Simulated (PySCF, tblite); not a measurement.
**C₅H₁₂B₂S: geometry, infrared bands and NMR shifts**

Wanted: the infrared bands and NMR shifts of C₅H₁₂B₂S (`BC[C@@H]1[C@H](B)[C@H]1SC`), by calculation.

Computed with tblite 0.8.0 and PySCF 2.14.0, with density-fitted response routines of our own, on a single molecule in the gas phase. Atoms are numbered from 0 throughout.

### 1 The molecule as given

20 atoms, charge 0, multiplicity 1; geometry from: force field or distance geometry start.

Bonds of the start (Å): B0–C1 1.58, C1–C2 1.52, C2–C3 1.51, C3–B4 1.56, C3–C5 1.51, C5–S6 1.82, S6–C7 1.80, C5–C2 1.49, B0–H8 1.18, B0–H9 1.19, C1–H10 1.10, C1–H11 1.10, C2–H12 1.11, C3–H13 1.11, B4–H14 1.20, B4–H15 1.19, C5–H16 1.09, C7–H17 1.11, C7–H18 1.10, C7–H19 1.10.

### 2 Geometry optimisation with GFN2-xTB

What the job is given:

```
{"job": {"kind": "relax", "xc": "GFN2-xTB", "basis": "xTB"}, "charge": 0, "multiplicity": 1}
B     -2.740800    -1.469400    -0.614700
C     -1.822100    -0.199900    -0.806100
C     -0.854000    -0.099800     0.362000
C     -0.160200     1.210500     0.641900
B     -0.452500     2.486500    -0.199300
C      0.572400     0.074100    -0.031600
S      1.724400    -0.904000     0.981200
C      3.316000    -1.007300     0.136400
H     -2.245600    -2.545200    -0.634200
H     -3.791400    -1.386500    -0.055200
H     -2.446300     0.692100    -0.924600
H     -1.208600    -0.398000    -1.702400
H     -1.094900    -0.754500     1.228900
H     -0.014700     1.394100     1.725700
H     -0.804300     2.324600    -1.329900
H      0.264200     3.423100    -0.017400
H      0.870000     0.212600    -1.075600
H      3.213000    -1.720600    -0.713300
H      4.074600    -1.302700     0.870700
H      3.595700    -0.018900    -0.255500
```

Command:

```sh
OMP_NUM_THREADS=1 python probes_run.py task.json out
```

This one command runs all jobs of the session in turn.

The program printed:

```text
step      E/eV     max force
  0    -611.02179    2.001
  1    -611.22268    1.521
  2    -611.41460    0.788
  3    -611.47850    0.561
  4    -611.51580    0.458
  5    -611.52863    0.354
  6    -611.54259    0.315
  7    -611.55384    0.263
  8    -611.56568    0.216
  9    -611.57768    0.269
 10    -611.59128    0.315
 11    -611.60409    0.249
 12    -611.61422    0.212
 13    -611.62090    0.185
 14    -611.62604    0.153
 15    -611.63099    0.151
 16    -611.63518    0.131
 17    -611.63844    0.138
 18    -611.64123    0.134
 19    -611.64403    0.149
 20    -611.64702    0.159
 21    -611.65007    0.118
 22    -611.65296    0.134
 23    -611.65575    0.126
 24    -611.65867    0.149
 25    -611.66182    0.133
 26    -611.66513    0.123
 27    -611.66831    0.134
 28    -611.67130    0.133
 29    -611.67435    0.143
 30    -611.67745    0.137
 31    -611.68025    0.159
 32    -611.68275    0.140
 33    -611.68540    0.148
 34    -611.68854    0.171
 35    -611.69198    0.133
 36    -611.69530    0.137
 37    -611.69818    0.128
 38    -611.70056    0.146
 39    -611.70239    0.128
 40    -611.70360    0.083
 41    -611.70430    0.102
 42    -611.70524    0.094
 43    -611.70641    0.091
 44    -611.70816    0.093
 45    -611.70951    0.134
 46    -611.71172    0.179
 47    -611.71471    0.195
 48    -611.71863    0.184
 49    -611.72205    0.158
 50    -611.72461    0.117
 51    -611.72690    0.127
 52    -611.72919    0.129
 53    -611.73138    0.119
 54    -611.73331    0.106
 55    -611.73523    0.112
 56    -611.73754    0.126
 57    -611.74088    0.159
 58    -611.74488    0.154
 59    -611.74900    0.137
 60    -611.75225    0.151
 61    -611.75680    0.153
 62    -611.76193    0.176
 63    -611.76897    0.185
 64    -611.77519    0.173
 65    -611.78092    0.154
 66    -611.78471    0.150
 67    -611.78793    0.169
 68    -611.79209    0.175
 69    -611.79774    0.162
 70    -611.80132    0.129
 71    -611.80364    0.120
 72    -611.80669    0.137
 73    -611.81002    0.159
 74    -611.81217    0.095
 75    -611.81387    0.118
 76    -611.81495    0.087
 77    -611.81668    0.079
 78    -611.81740    0.063
 79    -611.81832    0.071
 80    -611.81913    0.069
 81    -611.82007    0.088
 82    -611.82126    0.083
 83    -611.82237    0.072
 84    -611.82334    0.064
 85    -611.82452    0.126
 86    -611.82624    0.169
 87    -611.82830    0.169
 88    -611.83006    0.092
 89    -611.83117    0.071
 90    -611.83205    0.106
 91    -611.83320    0.152
 92    -611.83502    0.138
 93    -611.83799    0.087
 94    -611.83936    0.093
 95    -611.84063    0.074
 96    -611.84174    0.070
 97    -611.84294    0.094
 98    -611.84406    0.085
 99    -611.84514    0.075
100    -611.84611    0.062
101    -611.84722    0.060
102    -611.84821    0.065
103    -611.84907    0.065
104    -611.84993    0.063
105    -611.85089    0.062
106    -611.85176    0.061
107    -611.85240    0.056
108    -611.85290    0.054
109    -611.85337    0.058
110    -611.85396    0.053
111    -611.85465    0.041
112    -611.85518    0.034
113    -611.85543    0.036
114    -611.85576    0.035
115    -611.85604    0.035
116    -611.85638    0.036
117    -611.85672    0.039
118    -611.85704    0.044
119    -611.85733    0.041
120    -611.85757    0.037
121    -611.85782    0.039
122    -611.85809    0.032
123    -611.85845    0.029
124    -611.85868    0.031
125    -611.85889    0.028
126    -611.85904    0.028
127    -611.85920    0.025
128    -611.85934    0.020
129    -611.85945    0.024
130    -611.85954    0.024
131    -611.85965    0.026
132    -611.85981    0.031
133    -611.86008    0.043
134    -611.86045    0.044
135    -611.86085    0.046
136    -611.86119    0.042
137    -611.86148    0.035
138    -611.86173    0.041
139    -611.86189    0.074
140    -611.86210    0.034
141    -611.86230    0.019
142    -611.86247    0.027
143    -611.86265    0.032
144    -611.86277    0.027
145    -611.86286    0.021
146    -611.86295    0.024
147    -611.86307    0.024
148    -611.86319    0.024
149    -611.86330    0.022
150    -611.86338    0.018
151    -611.86344    0.018
152    -611.86350    0.018
153    -611.86352    0.026
154    -611.86356    0.010
155    -611.86357    0.008
```

Step by step: (not every step is listed)

```csv
step,energy from step 0 (eV),largest force (eV/Å)
0,0.0000,2.0013
1,-0.2009,1.5214
2,-0.3928,0.7875
3,-0.4567,0.5609
4,-0.4940,0.4577
5,-0.5068,0.3545
6,-0.5208,0.3146
7,-0.5321,0.2632
8,-0.5439,0.2163
22,-0.6312,0.1337
36,-0.6735,0.1368
50,-0.7028,0.1172
64,-0.7534,0.1731
78,-0.7956,0.0632
92,-0.8132,0.1380
106,-0.8300,0.0608
120,-0.8358,0.0365
134,-0.8387,0.0441
148,-0.8414,0.0239
150,-0.8416,0.0185
151,-0.8416,0.0179
152,-0.8417,0.0185
153,-0.8417,0.0263
154,-0.8418,0.0097
155,-0.8418,0.0082
```

Close pairs (by a distance rule), those that changed most:

```csv
bond,before (Å),after (Å),change (Å)
C5–S6,1.819,1.788,-0.031
C2–H12,1.113,1.085,-0.028
C7–H17,1.114,1.087,-0.027
C3–C5,1.511,1.535,+0.025
B0–H9,1.193,1.169,-0.024
B4–H14,1.195,1.171,-0.024
C3–B4,1.556,1.533,-0.023
B4–H15,1.193,1.170,-0.023
```

The final coordinates are the input of the step that follows.

### 3 Infrared spectrum with GFN2-xTB

What the job is given:

```
{"job": {"kind": "ir", "xc": "GFN2-xTB", "basis": "xTB"}, "charge": 0, "multiplicity": 1}
B     -2.680997    -1.560483    -0.678318
C     -2.095207    -0.128153    -0.409305
C     -0.888197    -0.072597     0.498429
C      0.128397     1.072004     0.454223
B      0.121359     2.224701    -0.555898
C      0.460908    -0.345091    -0.033460
S      1.627408    -1.311703     0.916989
C      3.158379    -0.644661     0.200375
H     -2.165050    -2.515308    -0.246448
H     -3.640799    -1.659838    -1.338157
H     -2.875289     0.523377    -0.000501
H     -1.842047     0.321138    -1.373836
H     -1.084939    -0.444357     1.498115
H      0.542140     1.276509     1.438206
H     -0.250273     2.065380    -1.655178
H      0.539163     3.271680    -0.240868
H      0.576590    -0.494624    -1.099000
H      3.223814    -0.931407    -0.845951
H      3.984620    -1.073203     0.757272
H      3.154873     0.437315     0.300578
```

The program printed:

```text
mode    cm-1     km/mol
  1      42.6      2.42
  2      61.0      1.96
  3      99.4      0.80
  4     121.5      3.17
  5     139.7      0.43
  6     151.9      2.25
  7     187.6      1.94
  8     237.8      4.37
  9     243.9      2.44
 10     312.4      1.46
 11     330.7      1.58
 12     360.1      1.44
 13     476.5      1.88
 14     580.9      0.62
 15     728.1      8.20
 16     738.8      1.57
 17     762.4     10.51
 18     799.2     13.58
 19     829.5    170.03
 20     866.5     82.01
 21     877.4     67.41
 22     919.5     25.55
 23     946.9      1.11
 24     952.9     12.16
 25     962.1     11.12
 26     996.4     38.34
 27    1001.6     25.33
 28    1079.3     17.55
 29    1084.2     28.42
 30    1099.1      4.45
 31    1140.4      8.15
 32    1191.0     53.25
 33    1211.0     68.74
 34    1222.2     12.04
 35    1248.2     15.91
 36    1269.5     49.56
 37    1316.1      2.23
 38    1324.4     55.31
 39    1419.5     67.05
 40    1437.4      3.21
 41    1448.7      5.57
 42    1452.4      5.50
 43    2625.6    134.75
 44    2646.6    109.75
 45    2655.3    140.74
 46    2684.9    126.13
 47    2931.4     28.69
 48    2967.7     18.02
 49    3015.6     22.30
 50    3019.0      8.89
 51    3024.0      9.29
 52    3030.4      4.04
 53    3040.0     54.78
 54    3064.8      5.84
```

Which atoms move in the most intense modes:

```csv
cm⁻¹,km/mol,atoms
830,170.0,"H14 29 %, H15 29 %, B4 25 %"
866,82.0,"B0 20 %, H8 20 %, H9 20 %"
877,67.4,"C2 18 %, C5 14 %, H9 12 %, B0 11 %"
1211,68.7,"H16 25 %, H15 22 %, H14 16 %, B4 11 %"
2626,134.8,"H14 71 %, H15 25 %"
2647,109.8,"H9 59 %, H8 36 %"
2655,140.7,"H15 67 %, H14 22 %, B4 11 %"
2685,126.1,"H8 56 %, H9 33 %, B0 11 %"
```

### 4 NMR shieldings: PBE0/pcSseg-1

The job, as its differences from that of step 3:

```diff
@@ -1,2 +1,2 @@
-{"job": {"kind": "ir", "xc": "GFN2-xTB", "basis": "xTB"}, "charge": 0, "multiplicity": 1}
+{"job": {"kind": "nmr", "xc": "PBE0", "basis": "pcSseg-1"}, "charge": 0, "multiplicity": 1}
 B     -2.680997    -1.560483    -0.678318
```

With the program's defaults for keys left out, this is: GIAO PBE0/pcSseg-1 NMR shielding, non-relativistic, gas phase.

The program printed:

```text
coarse grid: 16672 points
cycle   1  E = -644.9735687004  dE =  7.607e-01  |g| = 3.564e-01  |ddm| = 3.919e+00
cycle   2  E = -644.9812942107  dE = -7.726e-03  |g| = 3.402e-01  |ddm| = 7.060e-01
cycle   3  E = -645.0110588576  dE = -2.976e-02  |g| = 5.369e-02  |ddm| = 3.538e-01
cycle   4  E = -645.0117221456  dE = -6.633e-04  |g| = 2.081e-02  |ddm| = 8.623e-02
cycle   5  E = -645.0118280031  dE = -1.059e-04  |g| = 4.628e-03  |ddm| = 2.718e-02
cycle   6  E = -645.0118327409  dE = -4.738e-06  |g| = 1.418e-03  |ddm| = 5.385e-03
final grid: 154672 points
cycle   7  E = -645.0597619922  dE = -6.014e-05  |g| = 9.760e-03  |ddm| = 4.523e-02
cycle   8  E = -645.0597495323  dE =  1.246e-05  |g| = 1.207e-02  |ddm| = 2.059e-02
cycle   9  E = -645.0597864317  dE = -3.690e-05  |g| = 9.793e-04  |ddm| = 1.242e-02
cycle  10  E = -645.0597866773  dE = -2.456e-07  |g| = 3.079e-04  |ddm| = 1.494e-03
cycle  11  E = -645.0597866986  dE = -2.127e-08  |g| = 9.618e-05  |ddm| = 3.558e-04
cycle  12  E = -645.0597867010  dE = -2.409e-09  |g| = 2.282e-05  |ddm| = 1.321e-04
cycle  13  E = -645.0597867011  dE = -1.235e-10  |g| = 6.214e-06  |ddm| = 2.864e-05
converged SCF energy = -645.0597867011

GIAO shielding tensors (ppm)
atom      isotropic    diamagn.    paramagn.     s11        s22        s33       span
  0 B        6.712     190.974    -184.262    -72.226    -34.448    126.810    199.036
  1 C      146.859     248.583    -101.724    115.071    158.905    166.600     51.529
  2 C      146.431     252.998    -106.567    116.564    149.157    173.571     57.007
  3 C      142.587     256.795    -114.207     80.187    147.895    199.678    119.491
  4 B       18.296     194.127    -175.830    -62.462    -15.277    132.628    195.089
  5 C      137.202     253.052    -115.850    100.515    135.034    176.058     75.543
  6 S      491.145    1057.589    -566.444    350.397    411.171    711.867    361.470
  7 C      164.123     251.391     -87.267    145.484    160.519    186.367     40.883
  8 H       23.418      29.149      -5.731     13.819     26.983     29.452     15.632
  9 H       23.575      28.591      -5.016     16.333     26.634     27.759     11.425
 10 H       29.308      28.962       0.347     23.510     28.050     36.365     12.856
 11 H       29.800      30.983      -1.182     23.090     29.931     36.380     13.290
 12 H       29.243      33.641      -4.398     23.744     28.580     35.405     11.661
 13 H       30.122      33.968      -3.846     25.014     28.550     36.804     11.790
 14 H       24.557      31.476      -6.919     15.554     27.862     30.257     14.704
 15 H       23.808      30.432      -6.624     16.822     26.844     27.758     10.936
 16 H       29.294      34.890      -5.596     22.638     29.049     36.196     13.558
 17 H       29.480      30.274      -0.794     24.411     27.293     36.736     12.325
 18 H       29.797      28.556       1.242     24.822     26.213     38.357     13.535
 19 H       29.829      31.069      -1.240     24.664     29.030     35.792     11.128
```

Run time: 75 s. Hardware: 1 thread of Arm Neoverse N1, shared host; peak memory 0.94 GiB.

Shifts follow as δ = σ(reference) − σ, with reference shieldings (ppm) from runs at the same level and on the same kind of geometry: ¹H TMS 31.72, ¹³C TMS 186.9, ¹¹B BF3·OEt2 100.1, ³³S CS2 504. The references are single molecules in the gas phase. Atoms listed in one row are averaged.

```csv
atoms,environment,σ (ppm),δ (ppm),δ scaled to CDCl3
C5,three-membered-ring carbon,137.2,49.7,42.2
C3,three-membered-ring carbon,142.6,44.3,41.4
C2,three-membered-ring carbon,146.4,40.5,37.6
C1,sp3 CH2 bonded to B,146.9,40.1,37.2
C7,methyl carbon bonded to S,164.1,22.8,15.9
"H8, H9",hydrogen on a boron bonded to C,23.50,8.22,–
"H14, H15",hydrogen on a boron bonded to C,24.18,7.53,–
H12,hydrogen on a three-membered-ring carbon,29.24,2.47,2.44
H16,hydrogen on a three-membered-ring carbon,29.29,2.42,2.39
H10,hydrogen on an sp3 CH2 bonded to B,29.31,2.41,2.38
"H17, H18, H19",hydrogen on a methyl carbon bonded to S,29.70,2.01,2.00
H11,hydrogen on an sp3 CH2 bonded to B,29.80,1.92,1.91
H13,hydrogen on a three-membered-ring carbon,30.12,1.59,1.61
B0,"boron bonded to C, 2 H",6.7,93.4,–
B4,"boron bonded to C, 2 H",18.3,81.8,–
S6,sulfide sulfur,491,13,–
```

The scaled column applies a straight-line fit of computed shieldings to shifts measured in CDCl3, with any fitted terms for Cl, Br or S neighbours (root-mean-square error 0.16 ppm for H, 1.9 ppm for C).

The run also stored atomic charges by several schemes (e):

```csv
atoms,Mulliken,IAO,Hirshfeld,ESP fit
B0,0.20,0.08,0.17,0.43
C1,-0.36,-0.41,-0.13,-0.19
C2,-0.19,-0.08,-0.02,-0.21
C3,-0.33,-0.29,-0.12,-0.09
B4,0.20,0.01,0.13,0.27
C5,-0.30,-0.21,-0.04,-0.14
S6,0.02,0.11,0.01,-0.16
C7,-0.38,-0.51,-0.12,-0.42
```

Mayer bond orders: B0–C1 1.00, C1–C2 1.03, C2–C3 0.89, C3–B4 1.05, C3–C5 0.81, C5–S6 1.03, S6–C7 0.99, C5–C2 0.94.

Ring of atoms C2, C3, C5: NICS(0) -41.8, NICS(1) -6.6, NICS(1)zz -20.3 ppm (means of both faces).

In rings of three or four atoms NICS is ruled by the nearby σ bonds, so it says little on aromaticity.

### 5 What came out

| quantity | value |
| --- | --- |
| strongest single infrared mode (GFN2-xTB) | 830 cm⁻¹, 170 km/mol |
| zero-point energy (GFN2-xTB) | 97.7 kcal/mol |
| ¹³C shifts against TMS (PBE0/pcSseg-1) | 49.7, 44.3, 40.5, 40.1, 22.8 ppm |
| ¹H shifts against TMS (PBE0/pcSseg-1, means over atoms taken as alike) | 8.22, 7.53, 2.47, 2.42, 2.41, 2.01, 1.92, 1.59 ppm |
| ¹¹B shifts against BF3·OEt2 (PBE0/pcSseg-1) | 93.4, 81.8 ppm |
| ³³S shifts against CS2 (PBE0/pcSseg-1) | 13 ppm |

**Reading.** Over 155 steps the energy fell by 0.842 eV; of the close pairs, C5–S6 changed most, 1.819 to 1.788 Å. No mode is imaginary among the 54: a minimum at this level. The strongest single mode, at 830 cm⁻¹, has its largest shares on H14, H15 and B4 (the list is cut at 3 atoms). Unscaled tight-binding wavenumbers are off by several per cent, some by more. Its intensities can rank the bands wrongly. At PBE0/pcSseg-1: The widest tensor belongs to S6: span 361 ppm, with a paramagnetic part of -566 ppm.
